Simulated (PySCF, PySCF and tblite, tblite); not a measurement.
# 2,3-dimethylphenol (C8H10O): a path driven as rotation about a bond, and NMR exchange

How fast is rotation about a bond in 2,3-dimethylphenol (C8H10O) (`Cc1cccc(O)c1C`), and when do the exchanging lines merge?

Computed with tblite 0.8.0 (tight binding) and PySCF 2.14.0 (DFT, with response routines of our own); each step states its level. Atoms count from 0 throughout.

### Step 1. The molecule as given

19 atoms, charge 0, multiplicity 1; geometry from: force field or distance geometry start.

Bonds of the start (Å): C0–C1 1.50, C0–H10 1.10, C0–H11 1.10, C0–H9 1.09, C1–C2 1.39, C1–C7 1.42, C2–C3 1.39, C2–H12 1.10, C3–C4 1.40, C3–H13 1.08, C4–C5 1.38, C4–H14 1.09, C5–C7 1.41, C5–O6 1.37, C7–C8 1.51, C8–H16 1.09, C8–H17 1.10, C8–H18 1.10, O6–H15 0.98.

### Step 2. GFN2-xTB relaxation, start minimum

Job settings and geometry (Å):

```
{"job": {"xc": "GFN2-xTB", "basis": "xTB", "kind": "relax"}, "charge": 0, "multiplicity": 1}
C     -1.506700     1.416600     1.076300
C     -0.569800     1.001700    -0.021300
C     -0.473500     1.787800    -1.166300
C      0.375400     1.459200    -2.221000
C      1.158100     0.306800    -2.106900
C      1.082400    -0.487800    -0.975900
O      1.880200    -1.599500    -0.988700
C      0.256200    -0.148300     0.110300
C      0.210000    -1.024200     1.336600
H     -0.961900     1.737100     1.967800
H     -2.190700     0.594400     1.337200
H     -2.147600     2.255500     0.761900
H     -1.099100     2.687900    -1.256700
H      0.433800     2.072800    -3.104200
H      1.820200     0.039200    -2.925700
H      1.635400    -2.174000    -0.229600
H      1.219600    -1.281900     1.659300
H     -0.359400    -1.941200     1.125100
H     -0.259600    -0.519500     2.196400
```

Started as:

```
$ OMP_NUM_THREADS=1 python ens_run.py task.json out
```

This one command runs the whole study; its stages follow in the order run.

The program printed:

```text
step      E/eV     max force
  0    -715.34859    1.167
  1    -715.39466    0.540
  2    -715.40820    0.250
  3    -715.41850    0.175
  4    -715.42261    0.146
  5    -715.42518    0.114
  6    -715.42763    0.106
  7    -715.42960    0.120
  8    -715.43070    0.083
  9    -715.43129    0.068
 10    -715.43178    0.052
 11    -715.43229    0.055
 12    -715.43273    0.049
 13    -715.43307    0.041
 14    -715.43336    0.049
 15    -715.43368    0.054
 16    -715.43398    0.042
 17    -715.43421    0.034
 18    -715.43434    0.027
 19    -715.43443    0.025
 20    -715.43451    0.022
 21    -715.43459    0.021
 22    -715.43466    0.020
 23    -715.43473    0.022
 24    -715.43479    0.018
 25    -715.43484    0.016
 26    -715.43488    0.016
 27    -715.43494    0.024
 28    -715.43500    0.024
 29    -715.43506    0.016
 30    -715.43510    0.013
 31    -715.43513    0.013
 32    -715.43516    0.014
 33    -715.43521    0.018
 34    -715.43526    0.021
 35    -715.43531    0.021
 36    -715.43537    0.018
 37    -715.43544    0.020
 38    -715.43553    0.023
 39    -715.43559    0.015
 40    -715.43563    0.013
 41    -715.43566    0.016
 42    -715.43571    0.020
 43    -715.43577    0.021
 44    -715.43583    0.020
 45    -715.43589    0.019
 46    -715.43595    0.020
 47    -715.43602    0.021
 48    -715.43610    0.022
 49    -715.43617    0.019
 50    -715.43623    0.017
 51    -715.43630    0.019
 52    -715.43638    0.021
 53    -715.43645    0.027
 54    -715.43654    0.025
 55    -715.43662    0.021
 56    -715.43670    0.018
 57    -715.43675    0.014
 58    -715.43680    0.018
 59    -715.43685    0.016
 60    -715.43693    0.024
 61    -715.43703    0.030
 62    -715.43715    0.032
 63    -715.43726    0.030
 64    -715.43736    0.023
 65    -715.43745    0.020
 66    -715.43751    0.018
 67    -715.43757    0.019
 68    -715.43762    0.015
 69    -715.43767    0.014
 70    -715.43771    0.012
 71    -715.43774    0.012
 72    -715.43777    0.011
 73    -715.43779    0.009
 74    -715.43780    0.009
 75    -715.43782    0.010
 76    -715.43784    0.013
 77    -715.43787    0.013
 78    -715.43790    0.012
 79    -715.43793    0.013
 80    -715.43796    0.014
 81    -715.43799    0.015
 82    -715.43803    0.015
 83    -715.43808    0.015
 84    -715.43812    0.015
 85    -715.43817    0.015
 86    -715.43821    0.014
 87    -715.43825    0.014
 88    -715.43829    0.014
 89    -715.43831    0.011
 90    -715.43834    0.011
 91    -715.43836    0.014
 92    -715.43839    0.012
 93    -715.43840    0.007
 94    -715.43842    0.008
 95    -715.43843    0.006
 96    -715.43843    0.004
 97    -715.43844    0.003
 98    -715.43844    0.003
```

The energy fell by 0.090 eV, and the atoms moved 0.13 Å (root mean square).

### Step 3. Relaxed scan, rotation

Job settings and geometry (Å):

```
{"job": {"xc": "GFN2-xTB", "basis": "xTB", "coordinate": [["t", [4, 5, 6, 15], 0.5], ["t", [7, 5, 6, 15], 0.5]], "kind": "drive"}, "charge": 0, "multiplicity": 1}
C     -1.475334     1.435302     1.090658
C     -0.555674     1.010577    -0.018346
C     -0.480823     1.787605    -1.167466
C      0.350240     1.435629    -2.214611
C      1.120290     0.294528    -2.127595
C      1.056221    -0.492360    -0.984748
O      1.839058    -1.608805    -0.954537
C      0.220924    -0.144509     0.082151
C      0.194473    -1.033719     1.298974
H     -0.920220     1.615619     2.010633
H     -2.227112     0.671645     1.287532
H     -1.988747     2.354130     0.819480
H     -1.083152     2.681152    -1.240674
H      0.397940     2.051351    -3.100034
H      1.777556    -0.009544    -2.926203
H      1.711093    -2.073131    -0.119365
H      1.186899    -1.100385     1.750595
H     -0.136474    -2.040815     1.035323
H     -0.484105    -0.651404     2.052566
```

The program printed:

```text
point  coordinate     E/eV
  0    -75.200     -715.42460
  1    -60.300     -715.38953
  2    -45.400     -715.34085
  3    -30.400     -715.28702
  4    -15.200     -715.24554
  5      0.000     -715.22652
  6     15.300     -715.23900
  7     30.500     -715.27994
  8     45.600     -715.33897
  9     60.600     -715.39880
 10     75.400     -715.44345
 11     90.100     -715.46042
```

The highest point is number 5, 4.6 kcal/mol above the first.

### Step 4. Nudged elastic band, leg 1

The job, as its differences from that of step 3:

```diff
@@ -1,2 +1,2 @@
-{"job": {"xc": "GFN2-xTB", "basis": "xTB", "coordinate": [["t", [4, 5, 6, 15], 0.5], ["t", [7, 5, 6, 15], 0.5]], "kind": "drive"}, "charge": 0, "multiplicity": 1}
+{"job": {"xc": "GFN2-xTB", "basis": "xTB", "kind": "neb"}, "charge": 0, "multiplicity": 1}
 C     -1.475334     1.435302     1.090658
```

The program printed:

```text
image   E - E0 / eV
  0       0.0000
  1       0.0918
  2       0.2120
  3       0.0938
  4      -0.0221
  5      -0.0425
  6      -0.0569
```

The highest point is number 2, 4.9 kcal/mol above the first.

### Step 5. Saddle search, leg 1

Job settings and geometry (Å):

```
{"job": {"xc": "GFN2-xTB", "basis": "xTB", "kind": "saddle"}, "charge": 0, "multiplicity": 1}
C     -1.550456     1.129401     1.265217
C     -0.600402     0.700341     0.185269
C     -0.526104     1.430380    -0.994685
C      0.334353     1.065691    -2.012909
C      1.144691    -0.043065    -1.861860
C      1.082818    -0.777127    -0.688478
O      1.939536    -1.854115    -0.518363
C      0.210575    -0.424089     0.343201
C      0.191243    -1.293346     1.566633
H     -1.011237     1.337954     2.188157
H     -2.282424     0.348517     1.468991
H     -2.084977     2.029388     0.971055
H     -1.156586     2.299164    -1.118094
H      0.372246     1.641990    -2.925555
H      1.830754    -0.347910    -2.637653
H      1.519570    -2.659837    -0.833890
H      1.211140    -1.452918     1.912185
H     -0.232346    -2.268355     1.319395
H     -0.392392    -0.862062     2.371385
```

The program printed:

```text
step      E/eV     max force
  0    -715.22643   0.0291
  1    -715.23073   0.1325
  2    -715.22822   0.0418
  3    -715.23024   0.0368
  4    -715.23289   0.0899
  5    -715.23129   0.0202
  6    -715.23310   0.0241
  7    -715.23482   0.0381
  8    -715.23649   0.0465
  9    -715.23827   0.0422
 10    -715.24101   0.0490
 11    -715.24372   0.0414
 12    -715.24720   0.0952
 13    -715.24525   0.0280
 14    -715.24735   0.0382
 15    -715.24940   0.0440
 16    -715.25150   0.0318
 17    -715.25418   0.0606
 18    -715.25657   0.0801
 19    -715.25878   0.0846
 20    -715.26080   0.0811
 21    -715.26305   0.0810
 22    -715.26414   0.1049
 23    -715.26479   0.0201
 24    -715.26497   0.0542
 25    -715.26509   0.0113
 26    -715.26511   0.0032
lowest wavenumbers (cm-1): -372.6 123.6 130.0 171.8 219.0 269.5
```

Point group C1; 1 imaginary mode, 373i cm⁻¹, carried by H15. Steps downhill from it reached both ends.

### Step 6. Shieldings, start: PBE0/pcSseg-1

Job settings and geometry (Å):

```
{"job": {"kind": "nmr", "xc": "PBE0", "basis": "pcSseg-1", "pop": false}, "charge": 0, "multiplicity": 1}
C     -1.475334     1.435302     1.090658
C     -0.555674     1.010577    -0.018346
C     -0.480823     1.787605    -1.167466
C      0.350240     1.435629    -2.214611
C      1.120290     0.294528    -2.127595
C      1.056221    -0.492360    -0.984748
O      1.839058    -1.608805    -0.954537
C      0.220924    -0.144509     0.082151
C      0.194473    -1.033719     1.298974
H     -0.920220     1.615619     2.010633
H     -2.227112     0.671645     1.287532
H     -1.988747     2.354130     0.819480
H     -1.083152     2.681152    -1.240674
H      0.397940     2.051351    -3.100034
H      1.777556    -0.009544    -2.926203
H      1.711093    -2.073131    -0.119365
H      1.186899    -1.100385     1.750595
H     -0.136474    -2.040815     1.035323
H     -0.484105    -0.651404     2.052566
```

The program printed:

```text
coarse grid: 15976 points
cycle   1  E = -385.4480540741  dE =  1.528e+00  |g| = 6.419e-01  |ddm| = 4.309e+00
cycle   2  E = -385.4146679388  dE =  3.339e-02  |g| = 7.943e-01  |ddm| = 1.451e+00
cycle   3  E = -385.5345302923  dE = -1.199e-01  |g| = 1.130e-01  |ddm| = 8.258e-01
cycle   4  E = -385.5370922998  dE = -2.562e-03  |g| = 3.489e-02  |ddm| = 1.486e-01
cycle   5  E = -385.5373630840  dE = -2.708e-04  |g| = 1.211e-02  |ddm| = 5.504e-02
cycle   6  E = -385.5373970011  dE = -3.392e-05  |g| = 4.137e-03  |ddm| = 1.579e-02
cycle   7  E = -385.5374012395  dE = -4.238e-06  |g| = 9.056e-04  |ddm| = 4.248e-03
final grid: 154592 points
cycle   8  E = -385.6017656946  dE = -4.881e-05  |g| = 1.055e-02  |ddm| = 5.630e-02
cycle   9  E = -385.6017469866  dE =  1.871e-05  |g| = 1.447e-02  |ddm| = 2.467e-02
cycle  10  E = -385.6017905829  dE = -4.360e-05  |g| = 1.902e-03  |ddm| = 1.530e-02
cycle  11  E = -385.6017913216  dE = -7.387e-07  |g| = 2.352e-04  |ddm| = 1.909e-03
cycle  12  E = -385.6017913259  dE = -4.250e-09  |g| = 1.894e-04  |ddm| = 4.031e-04
cycle  13  E = -385.6017913356  dE = -9.743e-09  |g| = 2.646e-05  |ddm| = 2.261e-04
cycle  14  E = -385.6017913358  dE = -1.795e-10  |g| = 7.679e-06  |ddm| = 4.251e-05
converged SCF energy = -385.6017913358

GIAO shielding tensors (ppm)
atom      isotropic    diamagn.    paramagn.     s11        s22        s33       span
  0 C      162.935     247.173     -84.237    146.660    159.458    182.688     36.029
  1 C       45.688     259.274    -213.586    -53.114     21.448    168.729    221.843
  2 C       60.328     251.668    -191.340    -39.650     63.344    157.290    196.940
  3 C       53.857     255.419    -201.562    -55.475     41.647    175.399    230.874
  4 C       69.002     254.241    -185.239    -16.817     55.807    168.015    184.831
  5 C       24.408     252.460    -228.052    -66.661     20.882    119.004    185.665
  6 O      214.827     388.476    -173.650    165.858    219.531    259.091     93.233
  7 C       65.284     264.443    -199.160    -13.440     46.823    162.468    175.908
  8 C      175.208     248.309     -73.101    163.196    176.449    185.978     22.782
  9 H       29.123      29.807      -0.683     24.163     28.517     34.689     10.526
 10 H       29.130      30.095      -0.965     24.170     28.516     34.703     10.533
 11 H       29.456      29.685      -0.229     24.176     28.919     35.272     11.096
 12 H       24.747      32.711      -7.963     20.894     24.850     28.498      7.604
 13 H       24.352      30.046      -5.694     21.025     25.312     26.718      5.693
 14 H       24.660      30.411      -5.751     20.811     25.240     27.929      7.119
 15 H       27.176      34.342      -7.166     17.302     28.587     35.640     18.338
 16 H       29.762      30.612      -0.850     24.941     27.979     36.365     11.424
 17 H       29.758      30.889      -1.132     24.964     27.927     36.382     11.419
 18 H       29.013      31.790      -2.777     22.607     30.052     34.379     11.773
```

Wall time 58 s (1 thread of Arm Neoverse N1, shared host); peak memory 0.97 GiB.

Key values: HOMO -6.32 eV, LUMO 0.01 eV; dipole 2.06 D.

### Step 7. Shieldings, saddle of leg 1: PBE0/pcSseg-1

Job settings and geometry (Å):

```
{"job": {"kind": "nmr", "xc": "PBE0", "basis": "pcSseg-1", "pop": false}, "charge": 0, "multiplicity": 1}
C     -1.596786     1.038894     1.231630
C     -0.616642     0.667949     0.160409
C     -0.543162     1.413541    -1.007684
C      0.357526     1.086772    -2.004604
C      1.191829    -0.002595    -1.845526
C      1.125920    -0.758041    -0.683425
O      2.000770    -1.823725    -0.526294
C      0.228836    -0.430256     0.334009
C      0.181110    -1.250114     1.587823
H     -1.076008     1.308931     2.149995
H     -2.254594     0.200846     1.458866
H     -2.205441     1.883704     0.919954
H     -1.198636     2.262970    -1.136034
H      0.407489     1.678268    -2.906549
H      1.903516    -0.278090    -2.609102
H      1.590251    -2.632435    -0.847420
H      0.987569    -1.978818     1.589969
H     -0.771825    -1.774091     1.669478
H      0.288277    -0.613711     2.464504
```

The program printed:

```text
coarse grid: 15976 points
cycle   1  E = -385.4423571521  dE =  1.505e+00  |g| = 6.558e-01  |ddm| = 4.308e+00
cycle   2  E = -385.4097480807  dE =  3.261e-02  |g| = 8.052e-01  |ddm| = 1.397e+00
cycle   3  E = -385.5318796882  dE = -1.221e-01  |g| = 9.807e-02  |ddm| = 8.027e-01
cycle   4  E = -385.5337079687  dE = -1.828e-03  |g| = 3.515e-02  |ddm| = 1.330e-01
cycle   5  E = -385.5339845555  dE = -2.766e-04  |g| = 1.242e-02  |ddm| = 5.301e-02
cycle   6  E = -385.5340217143  dE = -3.716e-05  |g| = 3.872e-03  |ddm| = 1.732e-02
cycle   7  E = -385.5340255194  dE = -3.805e-06  |g| = 7.000e-04  |ddm| = 4.518e-03
final grid: 154592 points
cycle   8  E = -385.5975241563  dE = -4.759e-05  |g| = 9.985e-03  |ddm| = 5.752e-02
cycle   9  E = -385.5975114683  dE =  1.269e-05  |g| = 1.292e-02  |ddm| = 2.443e-02
cycle  10  E = -385.5975469428  dE = -3.547e-05  |g| = 1.593e-03  |ddm| = 1.433e-02
cycle  11  E = -385.5975474570  dE = -5.142e-07  |g| = 2.048e-04  |ddm| = 1.638e-03
cycle  12  E = -385.5975474601  dE = -3.139e-09  |g| = 1.680e-04  |ddm| = 3.402e-04
cycle  13  E = -385.5975474676  dE = -7.495e-09  |g| = 2.247e-05  |ddm| = 1.944e-04
cycle  14  E = -385.5975474678  dE = -1.326e-10  |g| = 4.706e-06  |ddm| = 3.383e-05
converged SCF energy = -385.5975474678

GIAO shielding tensors (ppm)
atom      isotropic    diamagn.    paramagn.     s11        s22        s33       span
  0 C      163.593     246.658     -83.065    149.038    158.629    183.113     34.075
  1 C       43.641     261.028    -217.386    -56.235     17.168    169.991    226.227
  2 C       56.096     252.294    -196.198    -46.274     55.914    158.646    204.920
  3 C       55.418     256.230    -200.812    -52.298     43.873    174.678    226.976
  4 C       59.604     254.478    -194.873    -32.504     49.534    161.782    194.286
  5 C       26.102     252.624    -226.522    -68.339     34.522    112.123    180.462
  6 O      249.482     390.025    -140.542    197.882    253.786    296.779     98.897
  7 C       50.465     260.736    -210.272    -33.444     22.182    162.656    196.100
  8 C      173.088     245.804     -72.717    161.630    175.501    182.132     20.503
  9 H       29.252      29.381      -0.129     24.565     28.305     34.886     10.321
 10 H       29.364      29.713      -0.349     24.447     28.850     34.794     10.347
 11 H       29.438      29.647      -0.209     24.079     28.873     35.363     11.284
 12 H       24.467      33.063      -8.596     20.662     24.334     28.406      7.744
 13 H       24.363      30.672      -6.309     20.850     25.400     26.838      5.988
 14 H       24.306      31.026      -6.720     20.692     24.447     27.777      7.085
 15 H       29.199      32.790      -3.591     22.893     24.018     40.688     17.795
 16 H       28.347      29.875      -1.528     21.804     29.417     33.820     12.016
 17 H       29.910      29.607       0.303     25.290     28.090     36.350     11.060
 18 H       29.747      29.550       0.198     24.495     28.851     35.897     11.402
```

It took 72 s on 1 thread of Arm Neoverse N1, shared host; peak memory 0.94 GiB.

Key values: HOMO -6.83 eV, LUMO -0.02 eV; dipole 1.69 D.

The fields below are evaluated on a grid from the run's orbitals.

Frontier orbitals at PBE0/pcSseg-1, with the share of their density that lies nearest to each atom:

```
orbital  energy (eV)                                   lies on
   HOMO        -6.83  C2, C5 about 24 % each; C7 14 %; C3 11 %
   LUMO        -0.02                 4 C atoms about 18 % each
```

ELF in a plane through or near 14 of the atoms.

Ten even steps from '0' (0.00) to '9' (1.00):
```
0000000000000000000000000000
0000000000000000000000000000
0000000000000011000000000000
0000001797101899700000000000
0000007999603999900351000000
0000007999724999704998100000
0000000686185446119999300000
0000011154375267348996100000
0001899746721665493452000000
0004999913611672574563000000
0001898559447127301331000000
0000000024248228510000000000
0000004787732586254100000000
0000014763840573265100000000
0000001357721999632000000000
0000000012202999510000000000
0000000000000898200000000000
0000000000000000000000000000
0000000000000000000000000000
0000000000000000000000000000
```
The map spans 11.6 Å across and 10.8 Å up, centred on the molecule. Atoms in the plane (x, y in Å): C0 (2.1, 0.8), C1 (0.6, 0.7), C2 (-0.2, 1.8), C3 (-1.5, 1.7), C4 (-2.1, 0.5), C5 (-1.4, -0.7), O6 (-2.0, -1.9), C7 (0.0, -0.6), C8 (0.9, -1.8), H11 (2.4, 1.8), H12 (0.3, 2.8), H13 (-2.2, 2.6), H14 (-3.2, 0.4), H16 (0.2, -2.7).

log10 of the density (e/Å³) in the same plane.

Ten even steps from '0' (-4.0) to '9' (1.5):
```
0000000000000000000000000000
0000000000000010000000000000
0000001122222232210000000000
0000012344434454432111000000
0000124566555676543333200000
0000134677666777545554310000
0001234577877987556765421000
0002345677977877667775431000
0013456777766779778975431000
0013567788766778777765431000
0012456677877887655654321000
0001334567987887655443210000
0000235678766677776432100000
0000235789765678876532100000
0000134577655677665432000000
0000023455545666554321000000
0000001233333444432210000000
0000000000111222211000000000
0000000000000000000000000000
0000000000000000000000000000
```
The map spans 11.6 Å across and 10.8 Å up, centred on the molecule. Atoms in the plane (x, y in Å): C0 (2.1, 0.8), C1 (0.6, 0.7), C2 (-0.2, 1.8), C3 (-1.5, 1.7), C4 (-2.1, 0.5), C5 (-1.4, -0.7), O6 (-2.0, -1.9), C7 (0.0, -0.6), C8 (0.9, -1.8), H11 (2.4, 1.8), H12 (0.3, 2.8), H13 (-2.2, 2.6), H14 (-3.2, 0.4), H16 (0.2, -2.7).

On the surface of density 0.002 e/bohr³ the electrostatic potential runs from -1.43 V near O6 to 2.13 V near H15.

[end of part 1 of 2]
